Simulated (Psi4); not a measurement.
# SiH4Te (SMILES [SiH3][TeH]) at tau-HCTH/3-21G

Aim: a structure relaxation of SiH4Te. 

The calculation is run with Psi4 1.11.

3 further runs of the same task are left out: 3 that didn't finish.

### 1 The structure to begin with

The species is SiH4Te (6 atoms), meant as a singlet with charge 0. As SMILES, `[SiH3][TeH]`. Geometry: relaxed at PBE0-D4/def2-TZVP. The run starts from this shape.

Bond lengths: Si1–Te2 2.494 Å, Si1–H3 1.484 Å, Si1–H4 1.484 Å, Si1–H5 1.484 Å, Te2–H6 1.658 Å. Angles: Si1–Te2–H6 91.7°, Te2–Si1–H3 111.4°, Te2–Si1–H4 104.9°, Te2–Si1–H5 111.4°, H3–Si1–H4 109.9°, H3–Si1–H5 109.3°, H4–Si1–H5 109.9°.

### 2 A structure relaxation at tau-HCTH/3-21G

Input file calc.inp:

```
memory 1600 MB

molecule m {
  0 1
  Si    -0.296600    -0.269700    -0.519700
  Te    -0.105900     0.800200     1.725000
  H      0.381100    -1.589500    -0.550900
  H     -1.754100    -0.446400    -0.735900
  H      0.269400     0.597600    -1.582500
  H      1.548100     0.843900     1.617900
}

set globals {
  reference rks
  scf_type pk
  geom_maxiter 40
}

result, w = opt('t-hcth/3-21G', return_wfn=True)
```

Launch:

```console
$ psi4 calc.inp calc.out -n 1
```

calc.out:

```text
Psi4 1.11 release

gradient() will perform analytic gradient computation.

   => Loading Basis Set <=

    Name: 3-21G
    Role: ORBITAL
    Keyword: BASIS

         ---------------------------------------------------------
                                   SCF
                              RKS Reference
                        1 Threads,   1525 MiB Core
         ---------------------------------------------------------

  ==> Geometry <==

    Molecular point group: c1
    Full point group: C1

    Geometry (in Angstrom), charge = 0, multiplicity = 1:

       Center              X                  Y                   Z               Mass
    ------------   -----------------  -----------------  -----------------  -----------------
         SI          -0.163152693408    -0.861410817074    -1.806104234038    27.976926534650
         TE           0.027547306592     0.208489182926     0.438595765962   129.906222748000
         H            0.514547306592    -2.181210817074    -1.837304234038     1.007825032230
         H           -1.620652693408    -1.038110817074    -2.022304234038     1.007825032230
         H            0.402847306592     0.005889182926    -2.868904234038     1.007825032230
         H            1.681547306592     0.252189182926     0.331495765962     1.007825032230

  Running in c1 symmetry.

  Rotational constants: A =      1.94503  B =      0.10180  C =      0.10013 [cm^-1]
  Rotational constants: A =  58310.42232  B =   3052.02324  C =   3001.96664 [MHz]
  Nuclear repulsion =  214.633053942961340

  Charge       = 0
  Multiplicity = 1
  Electrons    = 70
  Nalpha       = 35
  Nbeta        = 35

  ==> Algorithm <==

  SCF Algorithm Type is PK.
  DIIS enabled.
  MOM disabled.
  Fractional occupation disabled.
  Guess Type is SAD.
  Energy threshold   = 1.00e-08
  Density threshold  = 1.00e-08
  Integral threshold = 1.00e-12

  ==> Primary Basis <==

  Basis Set: 3-21G
    Blend: 3-21G
    Number of shells: 28
    Number of basis functions: 54
    Number of Cartesian functions: 54
    Spherical Harmonics?: false
    Max angular momentum: 2

  ==> DFT Potential <==

   => LibXC <=

    Version 7.1.2

   => Composite Functional: T-HCTH <=

    Tau HCTH Meta-GGA XC Functional

    Deriv               =              1
    GGA                 =           TRUE
    Meta                =           TRUE

    Exchange Hybrid     =          FALSE
    MP2 Hybrid          =          FALSE

   => Exchange Functionals <=

    1.0000   XC_MGGA_X_TAU_HCTH

   => Correlation Functionals <=

    1.0000   XC_GGA_C_TAU_HCTH

   => LibXC Density Thresholds  <==

    XC_GGA_C_TAU_HCTH:  1.00E-14
    XC_MGGA_X_TAU_HCTH:  1.00E-15

   => Molecular Quadrature <=

    Radial Scheme          =       TREUTLER
    Pruning Scheme         =           NONE
    Nuclear Scheme         =       TREUTLER

    Blocking Scheme        =         OCTREE
    BS radius alpha        =              1
    Pruning alpha          =              1
    Radial Points          =             75
    Spherical Points       =            302
    Total Points           =         128772
    Total Blocks           =           1007
    Max Points             =            256
    Max Functions          =             53
    Weights Tolerance      =       1.00E-15

  ==> Integral Setup <==

  Using in-core PK algorithm.
   Calculation information:
      Number of atoms:                   6
      Number of AO shells:              28
      Number of primitives:             60
      Number of atomic orbitals:        54
      Number of basis functions:        54

      Integral cutoff                 1.00e-12
      Number of threads:                 1

  Performing in-core PK
  Using 2206710 doubles for integral storage.
  We computed 66673 shell quartets total.
  Whereas there are 82621 unique shell quartets.

  ==> DiskJK: Disk-Based J/K Matrices <==

    J tasked:                  Yes
    K tasked:                   No
    wK tasked:                  No
    Memory [MiB]:              821
    Schwarz Cutoff:          1E-12

  Cached 100.0% of DFT collocation blocks in 0.316 [GiB].

  Minimum eigenvalue in the overlap matrix is 1.2828028095E-03.
  Reciprocal condition number of the overlap matrix is 2.9979824234E-04.
    Using symmetric orthogonalization.

  ==> Pre-Iterations <==

  SCF Guess: Superposition of Atomic Densities via on-the-fly atomic UHF (no occupation information).

   -------------------------
    Irrep   Nso     Nmo
   -------------------------
     A         54      54
   -------------------------
    Total      54      54
   -------------------------

  ==> Iterations <==

                        Total Energy        Delta E     RMS |[F,P]|

   @RKS iter SAD: -6878.01754201689619   -6.87802e+03   0.00000e+00
   @RKS iter   1: -6880.86928164642723   -2.85174e+00   1.12797e-02 DIIS/ADIIS
   @RKS iter   2: -6880.86939865764271   -1.17011e-04   8.66105e-03 DIIS/ADIIS
   @RKS iter   3: -6881.04603718007547   -1.76639e-01   2.58590e-03 DIIS/ADIIS
   @RKS iter   4: -6881.06678093116170   -2.07438e-02   6.49457e-04 DIIS/ADIIS
   @RKS iter   5: -6881.06786756397014   -1.08663e-03   1.72449e-04 DIIS/ADIIS
   @RKS iter   6: -6881.06794572020499   -7.81562e-05   2.86528e-05 DIIS
   @RKS iter   7: -6881.06794860472746   -2.88452e-06   5.59930e-06 DIIS
   @RKS iter   8: -6881.06794872182491   -1.17097e-07   4.13504e-07 DIIS
   @RKS iter   9: -6881.06794872246519   -6.40284e-10   7.54269e-08 DIIS
   @RKS iter  10: -6881.06794872248338   -1.81899e-11   1.40815e-08 DIIS
   @RKS iter  11: -6881.06794872248520   -1.81899e-12   1.01718e-09 DIIS
  Energy and wave function converged.

  ==> Post-Iterations <==

[... 30 lines left out ...]
  @RKS Final Energy: -6881.06794872248520
[... 5 lines left out ...]
    Two-Electron Energy =                3002.1588988908097235
[... 2 lines left out ...]
    VV10 Nonlocal Energy =                  0.0000000000000000
[... 16 lines left out ...]
 Dipole Y            :          7.7782645           -7.8982184           -0.1199539
[... 113 lines left out ...]
	                                 ==> Convergence Check <==
[... 8 lines left out ...]
	  Convergence Criteria     1.00e-06 *    3.00e-04 *             o    1.20e-03 *             o~
[... 141 lines left out ...]
   @RKS iter   0: -6881.03716656999859   -6.88104e+03   6.82144e-03
[... 2 lines left out ...]
   @RKS iter   3: -6881.07074837117125   -1.66336e-04   7.11772e-05 DIIS
[... 2 lines left out ...]
   @RKS iter   6: -6881.07076267340653   -1.40208e-08   3.36850e-07 DIIS
[... 2 lines left out ...]
   @RKS iter   9: -6881.07076267378125   -7.27596e-12   1.62342e-09 DIIS
[... 13 lines left out ...]
  @RKS Final Energy: -6881.07076267378125
[... 5 lines left out ...]
    Two-Electron Energy =                2993.7548196510747402
[... 2 lines left out ...]
    VV10 Nonlocal Energy =                  0.0000000000000000
[... 16 lines left out ...]
 Dipole Y            :          8.1024909           -8.2340686           -0.1315777
[... 94 lines left out ...]
	                                 ==> Convergence Check <==
[... 8 lines left out ...]
	  Convergence Criteria     1.00e-06 *    3.00e-04 *             o    1.20e-03 *             o
[... 110 lines left out ...]
   @RKS iter   0: -6881.07349011544375   -6.88107e+03   9.88325e-04
[... 2 lines left out ...]
   @RKS iter   3: -6881.07086521482051   -9.25377e-06   6.01285e-06 DIIS
[... 2 lines left out ...]
   @RKS iter   6: -6881.07086531073583   -1.19780e-09   7.74145e-08 DIIS
[... 8 lines left out ...]
    Final Occupation by Irrep:
[... 10 lines left out ...]
    One-Electron Energy =               -9883.1350857648503734
[... 2 lines left out ...]
    Empirical Dispersion Energy =           0.0000000000000000
[... 16 lines left out ...]
 Dipole X            :          0.0215599            0.1453106            0.1668705
[... 45 lines left out ...]
    Weights Tolerance      =       1.00E-15
[... 56 lines left out ...]
	   Step    Total Energy     Delta E     Max Force     RMS Force      Max Disp      RMS Disp
[... 110 lines left out ...]
                        Total Energy        Delta E     RMS |[F,P]|
[... 3 lines left out ...]
   @RKS iter   2: -6881.07087297571707    8.96012e-07   2.32669e-05 DIIS
[... 2 lines left out ...]
   @RKS iter   5: -6881.07087485868033   -4.67480e-10   1.27817e-07 DIIS
[... 8 lines left out ...]
    Final Occupation by Irrep:
[... 10 lines left out ...]
    One-Electron Energy =               -9883.2370729784270225
[... 2 lines left out ...]
    Empirical Dispersion Energy =           0.0000000000000000
[... 16 lines left out ...]
 Dipole X            :          0.0086345            0.1553454            0.1639799
[... 45 lines left out ...]
    Weights Tolerance      =       1.00E-15
[... 56 lines left out ...]
	   Step    Total Energy     Delta E     Max Force     RMS Force      Max Disp      RMS Disp
[... 110 lines left out ...]
                        Total Energy        Delta E     RMS |[F,P]|
[... 3 lines left out ...]
   @RKS iter   2: -6881.07087588114246    2.82579e-07   1.28454e-05 DIIS
[... 2 lines left out ...]
   @RKS iter   5: -6881.07087644495732   -1.30058e-10   6.87032e-08 DIIS
[... 29 lines left out ...]
    Final Occupation by Irrep:
[... 5 lines left out ...]
  @RKS Final Energy: -6881.07087644496278

   => Energetics <=

    Nuclear Repulsion Energy =            206.5516755266104951
    One-Electron Energy =               -9883.2154975996381836
    Two-Electron Energy =                2994.0067029437282144
    DFT Exchange-Correlation Energy =    -198.4137573156644407
    Empirical Dispersion Energy =           0.0000000000000000
    VV10 Nonlocal Energy =                  0.0000000000000000
    Total Energy =                      -6881.0708764449627779

Computation Completed

Properties will be evaluated at   0.000000,   0.000000,   0.000000 [a0]

Properties computed using the SCF density matrix

 Multipole Moments:

 ------------------------------------------------------------------------------------
     Multipole            Electronic (a.u.)      Nuclear  (a.u.)        Total (a.u.)
 ------------------------------------------------------------------------------------

 L = 1.  Multiply by 2.5417464519 to convert [e a0] to [Debye]
 Dipole X            :          0.0090146            0.1531978            0.1622124
 Dipole Y            :          8.1013743           -8.2444158           -0.1430415
 Dipole Z            :         17.1227819          -17.4432123           -0.3204304
 Magnitude           :                                                    0.3865868

 ------------------------------------------------------------------------------------

	total time  =          3 seconds =       0.05 minutes

         ------------------------------------------------------------
                                   SCF GRAD
         ------------------------------------------------------------

  ==> Geometry <==

    Molecular point group: c1
    Full point group: C1

    Geometry (in Angstrom), charge = 0, multiplicity = 1:

       Center              X                  Y                   Z               Mass
    ------------   -----------------  -----------------  -----------------  -----------------
         SI          -0.179774317194    -0.901287333657    -1.884973943202    27.976926534650
         TE           0.031113755221     0.218006891431     0.457325585505   129.906222748000
         H            0.510384664159    -2.235278612428    -1.905982071752     1.007825032230
         H           -1.653567327238    -1.081949407086    -2.103123194344     1.007825032230
         H            0.393848630175    -0.017174541152    -2.955298270804     1.007825032230
         H            1.729327997240     0.253309931282     0.342557842661     1.007825032230

  Nuclear repulsion =  206.551675526610495

   => Molecular Quadrature <=

    Radial Scheme          =       TREUTLER
    Pruning Scheme         =           NONE
    Nuclear Scheme         =       TREUTLER

    Blocking Scheme        =         OCTREE
    BS radius alpha        =              1
    Pruning alpha          =              1
    Radial Points          =             75
    Spherical Points       =            302
    Total Points           =         128863
    Total Blocks           =           1011
    Max Points             =            256
    Max Functions          =             53
    Weights Tolerance      =       1.00E-15

  -Total Gradient:
     Atom            X                  Y                   Z
    ------   -----------------  -----------------  -----------------
       1        0.000006381319    -0.000041414033    -0.000086501248
       2       -0.000110591302    -0.000039550570    -0.000073168205
       3       -0.000009596688    -0.000020223975    -0.000054707638
       4       -0.000030371013    -0.000030884466    -0.000060570186
       5       -0.000007800154    -0.000029001302    -0.000048314247
       6       -0.000065015543    -0.000010599798    -0.000015564729

	total time  =          1 seconds =       0.02 minutes

    			-----------------------------------------

    			 OPTKING 3.0: for geometry optimizations

    			        with contributions from

    			-----------------------------------------

	                            ===> Fragment 1 <==

	 Z (Atomic Numbers)          Masses                          Geom
	      14.000000            27.976927         -0.33972422 -1.70318622 -3.56208451
	      52.000000            129.906223         0.05879648  0.41197332  0.86422011
	       1.000000             1.007825          0.96448723 -4.22406439 -3.60178412
	       1.000000             1.007825         -3.12478938 -2.04458806 -3.97432685
	       1.000000             1.007825          0.74426605 -0.03245518 -5.58470435
	       1.000000             1.007825          3.26795630  0.47868639  0.64734050

	 - Coordinate -           - BOHR/RAD -       - ANG/DEG -
	 R(1,2)           =         4.921879           2.604546
	 R(1,3)           =         2.838551           1.502096
	 R(1,4)           =         2.836034           1.500764
[... 11 lines of this table left out ...]
	 D(5,1,2,6)       =        -1.066046         -61.079947

	        --- Internal Coordinate Step in ANG or DEG, aJ/ANG or AJ/DEG ---
	-------------------------------------------------------------------------------
	           Coordinate      Previous         Force          Change          New
	           ----------      --------        ------          ------        ------
	               R(1,2)       2.60455        0.00008        0.00008       2.60463
	               R(1,3)       1.50210        0.00003       -0.00000       1.50209
	               R(1,4)       1.50076       -0.00006       -0.00004       1.50073
[... 11 lines of this table left out ...]
	           D(5,1,2,6)     -61.07995        0.00000        0.00259     -61.07736
	-------------------------------------------------------------------------------

	                                 ==> Convergence Check <==

	Measures of convergence in internal coordinates in au.

	Criteria marked as inactive (o), active & met (*), and active & unmet ( ).

	----------------------------------------------------------------------------------------------
	   Step    Total Energy     Delta E     Max Force     RMS Force      Max Disp      RMS Disp
	----------------------------------------------------------------------------------------------
	  Convergence Criteria     1.00e-06 *    3.00e-04 *             o    1.20e-03 *             o
	----------------------------------------------------------------------------------------------
	     5   -6881.07087644   -1.59e-06      8.30e-05 *    2.61e-05 o    6.16e-04 *    2.17e-04 o  ~
	----------------------------------------------------------------------------------------------

Next Geometry in Ang
	Fragment 1 (Ang)

	   Si  -0.1799694160  -0.9012187234  -1.8848565581
	   Te   0.0312380880   0.2181427992   0.4574699173
	    H   0.5104444798  -2.2350789590  -1.9056104258
	    H  -1.6535885298  -1.0822240403  -2.1036430208
	    H   0.3938234925  -0.0170122174  -2.9550083514
	    H   1.7293852878   0.2530180693   0.3421543868

    Final optimized geometry and variables:
    Molecular point group: c1
    Full point group: C1

    Geometry (in Angstrom), charge = 0, multiplicity = 1:

    SI          -0.179774317194    -0.901287333657    -1.884973943202
    TE           0.031113755221     0.218006891431     0.457325585505
    H            0.510384664159    -2.235278612428    -1.905982071752
    H           -1.653567327238    -1.081949407086    -2.103123194344
    H            0.393848630175    -0.017174541152    -2.955298270804
    H            1.729327997240     0.253309931282     0.342557842661

    Psi4 run time: 0:00:24.42

[set-up sections that repeat, and orbital energies of the middle runs, are left out above]
```

Standard output:

```text
Optimizer: Optimization complete!
```

It took 26 s on 1 thread of AMD EPYC 7B13 (Zen 3), shared host; peak memory 0.58 GiB.

Steps, from the record of the run:

| step | energy from the first frame kept (eV) | largest force (eV/Å) |
| --- | --- | --- |
| 0 | 0.0000 | 1.2073 |
| 1 | -0.0766 | 0.2190 |
| 2 | -0.0794 | 0.0417 |
| 3 | -0.0796 | 0.0134 |
| 4 | -0.0797 | 0.0071 |

After the run. Bond lengths: Si1–Te2 2.605 Å, Si1–H3 1.502 Å, Si1–H4 1.501 Å, Si1–H5 1.502 Å, Te2–H6 1.702 Å. Angles: Si1–Te2–H6 91.7°, Te2–Si1–H3 110.9°, Te2–Si1–H4 105.2°, Te2–Si1–H5 110.9°, H3–Si1–H4 110.0°, H3–Si1–H5 109.7°, H4–Si1–H5 110.0°.

### 3 Results

Level: tau-HCTH/3-21G.

```
               quantity           value
total energy at the end  -6881.07088 Eh
          dipole moment          0.98 D
            HOMO energy        -5.47 eV
            LUMO energy        -1.82 eV
          HOMO–LUMO gap         3.65 eV
```

In words: At the final geometry: Bond lengths: Si1–Te2 2.605 Å, Si1–H3 1.502 Å, Si1–H4 1.501 Å, Si1–H5 1.502 Å, Te2–H6 1.702 Å. Angles: Si1–Te2–H6 91.7°, Te2–Si1–H3 110.9°, Te2–Si1–H4 105.2°, Te2–Si1–H5 110.9°, H3–Si1–H4 110.0°, H3–Si1–H5 109.7°, H4–Si1–H5 110.0°. The optimisation took 5 steps and changed the energy by -0.080 eV. Relativity is left out although the molecule holds a heavy atom.
